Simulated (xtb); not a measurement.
**CH3BClFO (SMILES BOC(F)Cl) at GFN2-xTB**


The results are computed with xtb 6.7.1.

3 further runs of the same task are left out: 2 that didn't finish, 1 set aside as unsound or not needed.

## Step 1: Starting point

CH3BClFO has 8 atoms, charge 0, and is taken as a singlet. SMILES: `BOC(F)Cl`. The shape was relaxed beforehand at GFN2-xTB. This is one conformer, not always the lowest.

Bond lengths: B1–O2 1.337 Å, O2–C3 1.352 Å, C3–F4 1.352 Å, C3–Cl5 1.791 Å, B1–H6 1.177 Å, B1–H7 1.166 Å, C3–H8 1.102 Å. Angles: B1–O2–C3 125.0°, O2–C3–F4 109.0°, O2–C3–Cl5 109.9°, F4–C3–Cl5 107.6°, O2–B1–H6 121.2°, O2–B1–H7 115.0°, O2–C3–H8 114.7°, F4–C3–H8 107.7°, Cl5–C3–H8 107.7°, H6–B1–H7 123.8°.

## Step 2: Energy and forces at GFN2-xTB

Input file .CHRG:

```
0
```

Input file .UHF:

```
0
```

Input file input.xyz:

```xyz
8
start
B     -0.38205     1.33832     0.14376
O      0.46784     0.33098     0.36630
C      0.26764    -0.95041    -0.01559
F      0.54961    -1.76871     1.02310
Cl     1.38256    -1.36911    -1.35312
H     -1.40506     1.16174    -0.41090
H     -0.03060     2.37630     0.54075
H     -0.75784    -1.17612    -0.35010
```

Started as:

```bash
$ xtb --grad --json --parallel 1 -- input.xyz > input.out
```

The program printed:

```text
* xtb version 6.7.1
[...]
          :  # basis functions                  29          :
[...]
          :  # electrons                        30          :
[...]
          :  Hamiltonian                  GFN2-xTB          :
[...]
          :  net charge                          0          :
          :  unpaired electrons                  0          :
[...]
   *** convergence criteria satisfied after 13 iterations ***
[...]
         ::                     SUMMARY                     ::
         :::::::::::::::::::::::::::::::::::::::::::::::::::::
         :: total energy             -18.290453900059 Eh    ::
         :: gradient norm              0.000400013508 Eh/a0 ::
         :: HOMO-LUMO gap              5.183793792975 eV    ::
         ::.................................................::
         :: SCC energy               -18.369758059711 Eh    ::
         :: -> isotropic ES            0.052185642874 Eh    ::
         :: -> anisotropic ES          0.003364119475 Eh    ::
         :: -> anisotropic XC         -0.007859632664 Eh    ::
         :: -> dispersion             -0.003995050180 Eh    ::
         :: repulsion energy           0.079304159652 Eh    ::
         :: add. restraining           0.000000000000 Eh    ::
         :: total charge               0.000000000000 e     ::
         :::::::::::::::::::::::::::::::::::::::::::::::::::::
[...]
        15        2.0000           -0.4475412             -12.1782 (HOMO)
        16                         -0.2570403              -6.9944 (LUMO)
[...]
     #   Z          covCN         q      C6AA      α(0)
     1   5          2.693     0.322    16.799     6.881
     2   8          1.659    -0.257    18.278     5.771
     3   6          3.475     0.347    17.040     6.182
     4   9          0.813    -0.199    11.220     3.957
     5  17          0.933    -0.147   103.734    15.582
     6   1          0.937    -0.087     5.114     3.536
     7   1          0.940    -0.046     3.998     3.126
     8   1          0.923     0.066     2.125     2.280
[...]
     #   Z sym  total        # sym  WBO       # sym  WBO       # sym  WBO
 ---------------------------------------------------------------------------
     1   5      3.225 --     2      1.235     7      0.969     6      0.969
     2   8      2.389 --     1      1.235     3      1.048
     3   6      3.896 --     2      1.048     4      0.964     8      0.943
                             5      0.918
     4   9      1.077 --     3      0.964
     5  17      1.037 --     3      0.918
     6   1      0.992 --     1      0.969
     7   1      0.998 --     1      0.969
     8   1      0.996 --     3      0.943
 ---------------------------------------------------------------------------
[...]
molecular dipole:
                 x           y           z       tot (Debye)
 q only:       -0.736       0.526      -0.134
   full:       -0.693       0.341      -0.204       2.031
molecular quadrupole (traceless):
[...]
          | TOTAL ENERGY              -18.290453900059 Eh   |
          | GRADIENT NORM               0.000400013508 Eh/α |
          | HOMO-LUMO GAP               5.183793792975 eV   |
           -------------------------------------------------
[...]
```

Standard error:

```text
normal termination of xtb
```

It took 0.026 s on 1 thread of Arm Neoverse V1, shared host.

## Step 3: Energy and forces at GFN2-xTB (ddCOSMO ethanol)

Input file detailed.inp:

```
$scc
   guess=sad
$end
```

Input file geo.gen:

```
8 C
 B O C F Cl H
   1  1     -0.38205400      1.33831500      0.14376400
   2  2      0.46784100      0.33098300      0.36629900
   3  3      0.26764400     -0.95040900     -0.01558900
   4  4      0.54960700     -1.76870800      1.02310100
   5  5      1.38256200     -1.36911000     -1.35312200
   6  6     -1.40506500      1.16174500     -0.41090500
   7  6     -0.03059800      2.37630500      0.54075200
   8  6     -0.75783700     -1.17612100     -0.35010000
```

Started as:

```bash
$ xtb geo.gen --grad --cosmo ethanol -I detailed.inp --pop --uhf 0 | tee out.txt
```

The program printed, cut to the lines that bear on the results:

```text
* xtb version 6.7.1
[...]
      * Solvation model:               COSMO
        Solvent                        ethanol
[...]
        Solvent mass                       4.6070E+01 g/mol
[...]
          :  # basis functions                  29          :
[...]
          :  # electrons                        30          :
[...]
          :  Hamiltonian                  GFN2-xTB          :
[...]
          :  net charge                          0          :
          :  unpaired electrons                  0          :
[...]
   *** convergence criteria satisfied after 16 iterations ***
[...]
         ::                     SUMMARY                     ::
         :::::::::::::::::::::::::::::::::::::::::::::::::::::
         :: total energy             -18.304923302994 Eh    ::
         :: w/o Gsasa/hb/shift       -18.294680769902 Eh    ::
         :: gradient norm              0.012483663886 Eh/a0 ::
         :: HOMO-LUMO gap              5.218635294614 eV    ::
         ::.................................................::
         :: SCC energy               -18.384226510704 Eh    ::
         :: -> isotropic ES            0.056691951517 Eh    ::
         :: -> anisotropic ES          0.003119792392 Eh    ::
         :: -> anisotropic XC         -0.007676014611 Eh    ::
         :: -> dispersion             -0.003926402457 Eh    ::
         :: -> Gsolv                  -0.015419588325 Eh    ::
         ::    -> Gelec               -0.005177055233 Eh    ::
         ::    -> Gsasa               -0.010242533092 Eh    ::
         ::    -> Ghb                  0.000000000000 Eh    ::
         ::    -> Gshift               0.000000000000 Eh    ::
[...]
        15        2.0000           -0.4392043             -11.9514 (HOMO)
        16                         -0.2474230              -6.7327 (LUMO)
[...]
molecular dipole:
                 x           y           z       tot (Debye)
 q only:       -0.947       0.630      -0.148
   full:       -0.804       0.405      -0.209       2.348
molecular quadrupole (traceless):
[...]
          | TOTAL ENERGY              -18.304923302994 Eh   |
          | GRADIENT NORM               0.012483663886 Eh/α |
          | HOMO-LUMO GAP               5.218635294614 eV   |
           -------------------------------------------------
[...]
```

Standard error:

```text
normal termination of xtb
```

Run time: 0.091 s. Hardware: 1 thread of Arm Neoverse V1, shared host.

## Step 4: Results

At GFN2-xTB:

| quantity | value |
| --- | --- |
| gas phase: total energy | -18.29045 Eh |
| gas phase: dipole moment | 2.03 D |
| gas phase: HOMO energy | -12.18 eV |
| gas phase: LUMO energy | -6.99 eV |
| gas phase: HOMO–LUMO gap | 5.18 eV |
| gas phase: dispersion energy | -10.49 kJ/mol |
| gas phase: largest force on an atom | 0.014 eV/Å |
| gas phase: mean polarisability (D4 model) | 47.3 bohr³ |
| ddCOSMO, ethanol: total energy | -18.30492 Eh |
| ddCOSMO, ethanol: dipole moment | 2.35 D |
| ddCOSMO, ethanol: HOMO energy | -11.95 eV |
| ddCOSMO, ethanol: LUMO energy | -6.73 eV |
| ddCOSMO, ethanol: HOMO–LUMO gap | 5.22 eV |
| ddCOSMO, ethanol: dispersion energy | -10.31 kJ/mol |
| ddCOSMO, ethanol: solvent term in the energy | -40.5 kJ/mol |
| ddCOSMO, ethanol: largest force on an atom | 0.402 eV/Å |
| ddCOSMO, ethanol: mean polarisability (D4 model) | 47.0 bohr³ |
| energy change from gas to solvent at fixed shape | -0.394 eV |

In words: The solvent model (ddCOSMO, ethanol) lowers the energy by 0.39 eV (−9.1 kcal/mol) at the same shape. The largest force (ddCOSMO, ethanol) is 0.40 eV/Å: the shape isn't a stationary point for this species at this level.
